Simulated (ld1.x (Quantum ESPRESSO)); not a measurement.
# An RRKJ potential for promethium, from input to tests

Aim: build the potential from the settings below, then test how well it stands in for the atom: other configurations, scattering, ghost states and the plane-wave cutoff that it needs.

Method: ld1.x (Quantum ESPRESSO) 7.5, PBE, scalar-relativistic.

## 1. The atom and the settings

Typed settings, in words:

```json
{
  "element": "promethium (Pm, Z = 61)",
  "type": "norm-conserving RRKJ (Kleinman–Bylander form)",
  "frozen core": "[Xe]",
  "valence charge": "7",
  "reference configuration": "4f4 5d0 6s0 6p0 (charge +3)",
  "partial waves": "6p (bound, empty): rc 2.90 bohr; 5d (bound, empty): rc 1.90 bohr; 4f (bound): rc 1.45 bohr; 6s (bound, empty): rc 2.65 bohr",
  "local potential": "the s channel",
  "core correction": "not asked for"
}
```

The outer shells as boxes (Hund's rule for the drawing; the calculation is spin-unpolarised):

```
[Xe] core
4f [↑ ][↑ ][↑ ][↑ ][  ][  ][  ]
5d [  ][  ][  ][  ][  ]
6s [  ]
6p [  ][  ][  ]
```

## 2. Generating the potential

The input, Pm.in:

```
 &input
   title='Pm', zed=61., rel=1, dft='PBE', iswitch=3,
   config='[Xe] 4f4 5d0 6s0 6p0',
   nld=4, rlderiv=3.15, eminld=-4.0, emaxld=5.0, deld=0.02
 /
 &inputp
   pseudotype=2, tm=.false., lloc=0,
   nlcc=.false.,
   file_pseudopw='Pm.UPF', file_wfcaegen='ae.wfc', file_wfcncgen='nc.wfc', file_beta='beta', file_chi='chi'
 /
4
6P  2  1   0.00   0.00  2.90  2.90  0.0
5D  3  2   0.00   0.00  1.90  1.90  0.0
4F  4  3   4.00   0.00  1.45  1.45  0.0
6S  1  0   0.00   0.00  2.65  2.65  0.0
 &test
   configts(1)='4f4 5d0 6s0 6p0'
 /
```

The run is started by

```bash
$ ld1.x < Pm.in > Pm.out
```

The output, Pm.out (without the banner and most projector matrices):

```text
     Program LD1 v.7.5
     --------------------------- All-electron run ----------------------------

     Pm
     scalar relativistic calculation

     atomic number is 61.00
     dft =PBE   lsd =0 sic =0 latt =0  beta=0.20 tr2=1.0E-14
     Exchange-correlation= PBE
                           (   1   4   3   4   0   0   0)
     mesh =1259 r(mesh) = 100.89962 a.u. xmin = -7.00 dx = 0.01250
     1 Ry =  13.60569312 eV, c = 137.03599908

     n l     nl                  e(Ry)          e(Ha)          e(eV)
     1 0     1S 1( 2.00)     -3311.4833     -1655.7417    -45055.0260
     2 0     2S 1( 2.00)      -540.3196      -270.1598     -7351.4220
     2 1     2P 1( 6.00)      -482.7312      -241.3656     -6567.8919
     3 0     3S 1( 2.00)      -119.6634       -59.8317     -1628.1039
     3 1     3P 1( 6.00)      -101.5843       -50.7922     -1382.1251
     4 0     4S 1( 2.00)       -25.6275       -12.8137      -348.6792
     4 1     4P 1( 6.00)       -19.6848        -9.8424      -267.8248
     3 2     3D 1(10.00)       -76.8141       -38.4071     -1045.1092
     5 0     5S 1( 2.00)        -5.0914        -2.5457       -69.2726
     5 1     5P 1( 6.00)        -3.6044        -1.8022       -49.0397
     4 2     4D 1(10.00)       -11.2896        -5.6448      -153.6024
     4 3     4F 1( 4.00)        -2.3265        -1.1633       -31.6540
     5 2     5D 1( 0.00)        -1.7859        -0.8929       -24.2982
     6 0     6S 1( 0.00)        -1.5907        -0.7953       -21.6422
     6 1     6P 1( 0.00)        -1.2243        -0.6121       -16.6570

     final scf error:  8.1E-15 reached in  26 iterations

     Etot =  -20038.198647 Ry,  -10019.099323 Ha, -272633.581524 eV

     Ekin =   21374.673414 Ry,   10687.336707 Ha,  290817.247071 eV
     Encl =  -48594.984693 Ry,  -24297.492346 Ha, -661168.449046 eV
     Eh   =    7637.457032 Ry,    3818.728516 Ha,  103912.896617 eV
     Exc  =    -455.344400 Ry,    -227.672200 Ha,   -6195.276165 eV

     normalization and overlap integrals

     s(1S/1S) =  1.000000  <r> =   0.0232  <r2> =    0.0007  r(max) =   0.0148
     s(2S/2S) =  1.000000  <r> =   0.0990  <r2> =    0.0116  r(max) =   0.0843
     s(2P/2P) =  1.000000  <r> =   0.0871  <r2> =    0.0093  r(max) =   0.0673
     s(3S/3S) =  1.000000  <r> =   0.2605  <r2> =    0.0775  r(max) =   0.2379
     s(3P/3P) =  1.000000  <r> =   0.2588  <r2> =    0.0776  r(max) =   0.2350
     s(4S/4S) =  1.000000  <r> =   0.5920  <r2> =    0.3954  r(max) =   0.5497
     s(4P/4P) =  1.000000  <r> =   0.6264  <r2> =    0.4460  r(max) =   0.5779
     s(3D/3D) =  1.000000  <r> =   0.2362  <r2> =    0.0657  r(max) =   0.1924
     s(5S/5S) =  1.000000  <r> =   1.4053  <r2> =    2.2143  r(max) =   1.2701
     s(5P/5P) =  1.000000  <r> =   1.6128  <r2> =    2.9326  r(max) =   1.4393
     s(4D/4D) =  1.000000  <r> =   0.6848  <r2> =    0.5437  r(max) =   0.6000
     s(4F/4F) =  1.000000  <r> =   0.9372  <r2> =    1.1297  r(max) =   0.6229
     s(5D/5D) =  1.000000  <r> =   2.2370  <r2> =    5.7237  r(max) =   1.8948
     s(6S/6S) =  1.000000  <r> =   3.2269  <r2> =   11.5687  r(max) =   3.0091
     s(6P/6P) =  1.000000  <r> =   3.7675  <r2> =   15.8092  r(max) =   3.4960

     ------------------------ End of All-electron run ------------------------

     --------------------- Generating NC pseudopotential ---------------------

      Generating local pot.: lloc=0, matching radius rcloc =   2.6500

      Wfc   6P  rcut= 2.898  Estimated cut-off energy=       19.91 Ry
      This function has    0 nodes for 0 < r <    2.898

      Wfc   5D  rcut= 1.895  Estimated cut-off energy=       63.96 Ry
      This function has    0 nodes for 0 < r <    1.895

      Wfc   4F  rcut= 1.439  Estimated cut-off energy=      143.60 Ry
      This function has    0 nodes for 0 < r <    1.439

     ------------------- End of pseudopotential generation -------------------

     [... the all-electron block is printed once more ...]


     Computing logarithmic derivative in   3.14368
     Computing logarithmic derivative in   3.14368
     Computing the partial wave expansion
       no projector for channel:   0
     R is outside the sphere for l=    1 j= 0.00
     R is outside the sphere for l=    2 j= 0.00
     R is outside the sphere for l=    3 j= 0.00

     ---------------------- Testing the pseudopotential ----------------------

     Pm
     scalar relativistic calculation

     atomic number is 61.00   valence charge is  7.00
     dft =PBE   lsd =0 sic =0 latt =0  beta=0.20 tr2=1.0E-14
     mesh =1259 r(mesh) = 100.89962 xmin = -7.00 dx = 0.01250

     n l     nl             e AE (Ry)        e PS (Ry)    De AE-PS (Ry)
     4 3     4F   1( 4.00)       -2.32653       -2.32653        0.00000
     3 2     5D   1( 0.00)       -1.78589       -1.78589        0.00000
     1 0     6S   1( 0.00)       -1.59068       -1.59068       -0.00000
     2 1     6P   1( 0.00)       -1.22427       -1.22427       -0.00000

     eps = 2.3E-17  iter =  3

     Etot =  -20038.198647 Ry,  -10019.099323 Ha, -272633.581524 eV
     Etotps =   -22.344572 Ry,     -11.172286 Ha,    -304.013393 eV

     Ekin =      83.613311 Ry,      41.806655 Ha,    1137.617045 eV
     Encl =     -31.857100 Ry,     -15.928550 Ha,    -433.437925 eV
     Ehrt =      14.409653 Ry,       7.204826 Ha,     196.053316 eV
     Ecxc =      -4.865310 Ry,      -2.432655 Ha,     -66.195911 eV
     Epseu=     -83.645126 Ry,     -41.822563 Ha,   -1138.049919 eV

     ---------------------- End of pseudopotential test ----------------------
```

It took 9.1 s on 1 thread of Neoverse-V1, shared host. (Generation and the later configuration tests together.)

Partial waves on a coarse radial grid (AE all-electron, PS pseudo):

```tsv
r (bohr)	6s AE	6s PS
0.145	-0.1007	0.0415
0.290	-0.0061	0.0808
0.435	0.2258	0.1161
0.580	0.1462	0.1457
0.725	-0.0713	0.1689
0.870	-0.2590	0.1859
1.015	-0.3556	0.1980
1.160	-0.3609	0.2078
1.305	-0.2965	0.2181
1.450	-0.1876	0.2321
1.595	-0.0561	0.2532
1.740	0.0810	0.2843
1.885	0.2123	0.3276
2.030	0.3305	0.3836
2.175	0.4316	0.4492
2.320	0.5139	0.5173
2.465	0.5777	0.5779
2.610	0.6239	0.6239
2.755	0.6541	0.6541
2.900	0.6699	0.6699
3.045	0.6732	0.6732
3.190	0.6659	0.6659
3.335	0.6500	0.6500
3.480	0.6272	0.6272
3.625	0.5990	0.5990
3.770	0.5671	0.5671
```

## 3. Configuration tests

The input, Pm.test.in:

```
 &input
   title='Pm', zed=61., rel=1, dft='PBE', iswitch=2,
   config='[Xe] 4f4 5d0 6s0 6p0'
 /
 &test
   file_pseudo='Pm.UPF', nconf=8,
   configts(1)='4f4 5d0 6s0 6p0',
   configts(2)='4f5 5d0 6s2 6p0',
   configts(3)='4f5 5d0 6s1 6p0',
   configts(4)='4f5 5d0 6s0 6p0',
   configts(5)='4f5 5d0 6s1 6p1',
   configts(6)='4f3 5d0 6s0 6p0',
   configts(7)='4f5 5d0.5 6s1.5 6p0',
   configts(8)='4f4 5d1 6s1 6p0'
 /
```

The run is started by

```bash
$ ld1.x < Pm.test.in > Pm.test.out
```

Pm.test.out, the pseudopotential blocks, each with the warnings that came before it:

```text
     Warning: n=4, l=3 expected 0 nodes, found 1
     ---------------------- Testing the pseudopotential ----------------------

     Pm
     scalar relativistic calculation

     atomic number is 61.00   valence charge is  7.00
     dft =PBE   lsd =0 sic =0 latt =0  beta=0.20 tr2=1.0E-14
     mesh =1259 r(mesh) = 100.89962 xmin = -7.00 dx = 0.01250

     n l     nl             e AE (Ry)        e PS (Ry)    De AE-PS (Ry)
     4 3     4F   1( 4.00)       -2.32653       -2.32653        0.00000
     3 2     5D   1( 0.00)       -1.78589       -1.78589        0.00000
     1 0     6S   1( 0.00)       -1.59068       -1.59068       -0.00000
     2 1     6P   1( 0.00)       -1.22427       -1.22427       -0.00000

     eps = 8.0E-16  iter =  9

     Etot =  -20038.198647 Ry,  -10019.099323 Ha, -272633.581524 eV
     Etotps =   -22.344572 Ry,     -11.172286 Ha,    -304.013393 eV

     Ekin =      83.613311 Ry,      41.806655 Ha,    1137.617044 eV
     Encl =     -31.857100 Ry,     -15.928550 Ha,    -433.437924 eV
     Ehrt =      14.409653 Ry,       7.204826 Ha,     196.053316 eV
     Ecxc =      -4.865310 Ry,      -2.432655 Ha,     -66.195911 eV
     Epseu=     -83.645126 Ry,     -41.822563 Ha,   -1138.049918 eV

     ---------------------- End of pseudopotential test ----------------------

     Warning: convergence not achieved
     Warning: n=2, l=1 expected 0 nodes, found 1
     Warning: n=3, l=2 expected 0 nodes, found 1
     ---------------------- Testing the pseudopotential ----------------------

     Pm
     [...]
     n l     nl             e AE (Ry)        e PS (Ry)    De AE-PS (Ry)
     4 3     4F   1( 5.00)       -0.15819       -0.00003       -0.15815  !
     3 2     5D   1( 0.00)       -0.13249       -0.13249        0.00000
     1 0     6S   1( 2.00)       -0.26032       -0.00000       -0.26032  !
     2 1     6P   1( 0.00)       -0.08965       -0.08965        0.00000

     eps = 3.8E-01  iter =201

     Etot =  -20041.139296 Ry,  -10020.569648 Ha, -272673.591103 eV
     Etotps =    -2.487527 Ry,      -1.243764 Ha,     -33.844534 eV
     dEtot_ae =      -2.940650 Ry
     dEtot_ps =      19.857045 Ry,   Delta E=     -22.797695 Ry

     [...]
     ---------------------- End of pseudopotential test ----------------------

     ---------------------- Testing the pseudopotential ----------------------

     Pm
     [...]
     n l     nl             e AE (Ry)        e PS (Ry)    De AE-PS (Ry)
     4 3     4F   1( 5.00)       -0.59916       -0.41923       -0.17993  !
     3 2     5D   1( 0.00)       -0.53395       -0.54673        0.01277  !
     1 0     6S   1( 1.00)       -0.61079       -0.68582        0.07503  !
     2 1     6P   1( 0.00)       -0.38764       -0.43910        0.05146  !

     eps = 8.4E-15  iter = 30

     Etot =  -20040.707645 Ry,  -10020.353822 Ha, -272667.718180 eV
     Etotps =   -24.791114 Ry,     -12.395557 Ha,    -337.300286 eV
     dEtot_ae =      -2.508998 Ry
     dEtot_ps =      -2.446542 Ry,   Delta E=      -0.062456 Ry

     [...]
     ---------------------- End of pseudopotential test ----------------------

     ---------------------- Testing the pseudopotential ----------------------

     Pm
     [...]
     n l     nl             e AE (Ry)        e PS (Ry)    De AE-PS (Ry)
     4 3     4F   1( 5.00)       -1.11651       -0.89954       -0.21697  !
     3 2     5D   1( 0.00)       -0.99993       -0.97352       -0.02641  !
     1 0     6S   1( 0.00)       -0.99884       -1.03040        0.03155  !
     2 1     6P   1( 0.00)       -0.71435       -0.74395        0.02960  !

     eps = 1.7E-15  iter = 12

     Etot =  -20039.903542 Ry,  -10019.951771 Ha, -272656.777802 eV
     Etotps =   -23.928705 Ry,     -11.964353 Ha,    -325.566619 eV
     dEtot_ae =      -1.704895 Ry
     dEtot_ps =      -1.584133 Ry,   Delta E=      -0.120762 Ry

     [...]
     ---------------------- End of pseudopotential test ----------------------

     Warning: convergence not achieved
     ---------------------- Testing the pseudopotential ----------------------

     Pm
     [...]
     n l     nl             e AE (Ry)        e PS (Ry)    De AE-PS (Ry)
     4 3     4F   1( 5.00)       -0.24844       -0.00201       -0.24643  !
     3 2     5D   1( 0.00)       -0.20158       -0.20158        0.00000
     1 0     6S   1( 1.00)       -0.31078       -0.00000       -0.31078  !
     2 1     6P   1( 1.00)       -0.13099       -0.02210       -0.10888  !

     eps = 4.0E-01  iter =201

     Etot =  -20040.964074 Ry,  -10020.482037 Ha, -272671.207083 eV
     Etotps =    -0.669569 Ry,      -0.334785 Ha,      -9.109957 eV
     dEtot_ae =      -2.765428 Ry
     dEtot_ps =      21.675003 Ry,   Delta E=     -24.440430 Ry

     [...]
     ---------------------- End of pseudopotential test ----------------------

     ---------------------- Testing the pseudopotential ----------------------

     Pm
     [...]
     n l     nl             e AE (Ry)        e PS (Ry)    De AE-PS (Ry)
     4 3     4F   1( 3.00)       -3.73840       -3.94474        0.20634  !
     3 2     5D   1( 0.00)       -2.68452       -2.73722        0.05269  !
     1 0     6S   1( 0.00)       -2.25992       -2.34764        0.08772  !
     2 1     6P   1( 0.00)       -1.81826       -1.82439        0.00614  !

     eps = 2.3E-15  iter =  9

     Etot =  -20035.177748 Ry,  -10017.588874 Ha, -272592.480102 eV
     Etotps =   -19.216604 Ry,      -9.608302 Ha,    -261.455213 eV
     dEtot_ae =       3.020899 Ry
     dEtot_ps =       3.127968 Ry,   Delta E=      -0.107070 Ry

     [...]
     ---------------------- End of pseudopotential test ----------------------

     Warning: convergence not achieved
     ---------------------- Testing the pseudopotential ----------------------

     Pm
     [...]
     n l     nl             e AE (Ry)        e PS (Ry)    De AE-PS (Ry)
     4 3     4F   1( 5.00)       -0.11469       -0.00310       -0.11160  !
     3 2     5D   1( 0.50)       -0.10721       -0.04546       -0.06176  !
     1 0     6S   1( 1.50)       -0.24412       -0.00000       -0.24412  !
     2 1     6P   1( 0.00)       -0.08184       -0.08184        0.00000

     eps = 5.5E-01  iter =201

     Etot =  -20041.073058 Ry,  -10020.536529 Ha, -272672.689877 eV
     Etotps =    -1.489021 Ry,      -0.744510 Ha,     -20.259158 eV
     dEtot_ae =      -2.874411 Ry
     dEtot_ps =      20.855552 Ry,   Delta E=     -23.729962 Ry

     [...]
     ---------------------- End of pseudopotential test ----------------------

     ---------------------- Testing the pseudopotential ----------------------

     Pm
     [...]
     n l     nl             e AE (Ry)        e PS (Ry)    De AE-PS (Ry)
     4 3     4F   1( 4.00)       -1.00049       -0.94812       -0.05237  !
     3 2     5D   1( 1.00)       -0.62818       -0.67673        0.04855  !
     1 0     6S   1( 1.00)       -0.65339       -0.72814        0.07475  !
     2 1     6P   1( 0.00)       -0.41185       -0.46169        0.04983  !

     eps = 6.2E-15  iter = 22

     Etot =  -20040.492897 Ry,  -10020.246448 Ha, -272664.796387 eV
     Etotps =   -24.729641 Ry,     -12.364821 Ha,    -336.463909 eV
     dEtot_ae =      -2.294250 Ry
     dEtot_ps =      -2.385069 Ry,   Delta E=       0.090819 Ry

     [...]
     ---------------------- End of pseudopotential test ----------------------
```

3 tests gave no usable energy difference (4f5 5d0 6s2 6p0; 4f5 5d0 6s1 6p1; 4f5 5d0.5 6s1.5 6p0).

The tests as a table, with energies relative to 4f4 5d0 6s0 6p0. The frozen-core shift comes from a second all-electron run, not shown, with the core orbitals held at their reference shape; it is that run's ΔE less the relaxed one.

```csv
valence configuration,charge,ΔE all-electron (eV),error AE − PS (meV),frozen-core shift (meV)
4f5 5d0 6s1 6p0,+1,-34.137,-850,+1502
4f5 5d0 6s0 6p0,+2,-23.196,-1643,+1318
4f3 5d0 6s0 6p0,+4,41.101,-1457,+1980
4f4 5d1 6s1 6p0,+1,-31.215,+1236,+273
```

## 4. Does it scatter like the atom?

Taken from the files of the generation run. The phase is arctan(r·u′/u) with u = r·R, unwrapped, with energies in Ry. A pole is an energy at which the radial function vanishes at the test radius. The pseudo phase is shifted by a multiple of π to meet the all-electron one at the reference energy. Levels narrower than the energy grid can be missing from the poles. The last column is the largest difference on the grid between −1 and +1 Ry.

```tsv
channel	radius (bohr)	reference (Ry)	poles AE	poles PS	window around the reference with phases within 0.05 rad (Ry)	largest difference near zero (rad)
s	3.14	-1.59	0.35	-0.49, 1.69	below -1.0	2.986
p	3.14	-1.22	-3.51, 1.50	0.95	-2.8 to -0.8	0.080
d	3.14	-1.79	-1.34, 3.54	-1.32	below -0.3	0.934
f	3.14	-2.33	-2.31, 1.20	-2.31, 4.07	-2.3 to -1.6	1.727
```

Phases (rad) along the scan:

```tsv
E (Ry)	s AE	s PS	d AE	d PS
-4.00	1.346	1.328	1.355	1.357
-3.52	1.306	1.289	1.324	1.327
-3.04	1.245	1.227	1.270	1.275
-2.56	1.131	1.111	1.146	1.154
-2.08	0.837	0.817	0.424	0.443
-1.60	-0.216	-0.216	-1.404	-1.401
-1.12	-1.138	-1.173	-1.645	-1.633
-0.64	-1.394	-1.488	-1.762	-1.733
-0.16	-1.503	-1.941	-1.893	-1.823
0.32	-1.568	-4.411	-2.168	-1.952
0.80	-1.617	-4.603	-3.153	-2.219
1.28	-1.662	-4.673	-4.187	-2.991
1.76	-1.713	-4.719	-4.467	-3.983
2.24	-1.784	-4.757	-4.580	-4.344
2.72	-1.912	-4.797	-4.644	-4.489
3.20	-2.261	-4.847	-4.687	-4.567
3.68	-3.507	-4.932	-4.722	-4.616
4.16	-4.269	-5.152	-4.754	-4.650
4.64	-4.474	-6.465	-4.787	-4.677
```

## 5. Plane-wave convergence, by spherical Bessel functions

A separate test, outside the generator: the pseudo-atom's Hamiltonian at the reference potential is diagonalised in spherical Bessel functions j_l(qr) that vanish at 20 bohr, with q² up to the cutoff.

All-electron valence levels (Ry): 6p -1.2243, 5d -1.7859, 4f -2.3265, 6s -1.5907. The lowest levels of each channel (Ry) by cutoff; the last column sums, over occupied levels, occupation times the distance from the level at 400 Ry. A positive value at high cutoff is not a bound level.

```tsv
cutoff (Ry)	p #1	p #2	d #1	f #1	s #1	Σ f·Δε (mRy)
8	-28.4801	-1.1457	-1.6860	-0.6281	-1.5771	6793.7
15	-39.9480	-1.2238	-1.7731	-0.6292	-1.5874	6789.4
21	-40.2105	-1.2241	-1.7745	-0.6301	-1.5899	6785.6
35	-40.2919	-1.2243	-1.7832	-0.6327	-1.5904	6775.2
45	-40.3594	-1.2243	-1.7856	-0.6378	-1.5905	6755.2
60	-40.3984	-1.2243	-1.7859	-1.0459	-1.5906	5122.6
80	-40.4357	-1.2243	-1.7859	-2.1831	-1.5907	573.8
110	-40.4486	-1.2243	-1.7859	-2.3246	-1.5907	7.9
140	-40.4504	-1.2243	-1.7859	-2.3258	-1.5907	2.8
160	-40.4508	-1.2243	-1.7859	-2.3264	-1.5907	0.8
200	-40.4510	-1.2243	-1.7859	-2.3265	-1.5907	0.3
400	-40.4510	-1.2243	-1.7859	-2.3266	-1.5907	0.0
```

The sum stays within 10 mRy from 110 Ry and within 1 mRy from 160 Ry. The sum leaves out empty levels, which can need more. Ghost test: ghost state, bound below the all-electron valence or empty levels of the same l: p at -550.4 eV.

## 6. What came out

| quantity | value |
| --- | --- |
| cutoffs for 10 and 1 mRy, occupied levels | 110 Ry and 160 Ry |
| bound ghosts | p at -550.36 eV |
| largest test error (AE − PS) | -1643 meV, for 4f5 5d0 6s0 6p0 (3 tests unsolved) |
| largest phase difference near zero energy, channels read | 2.986 rad |

What this shows: A bound ghost (p) makes it unfit for use: electrons can fall into a state that the atom doesn't have. By total energies transferability is poor: the largest error is 1643 meV on 23.2 eV, for 4f5 5d0 6s0 6p0. Freezing the core accounts for most of it. Of the tests 3 gave no usable energy difference, which is a warning in itself. By its cutoff, 110 Ry for the looser tolerance, it is hard. Of the channels read, s scatters worst near zero energy, by up to 2.99 rad. A step near π is an extra or missing state, not a misfit of shape. The pseudo curves have a pole with no partner nearby in the atom's: s at -0.49 Ry.
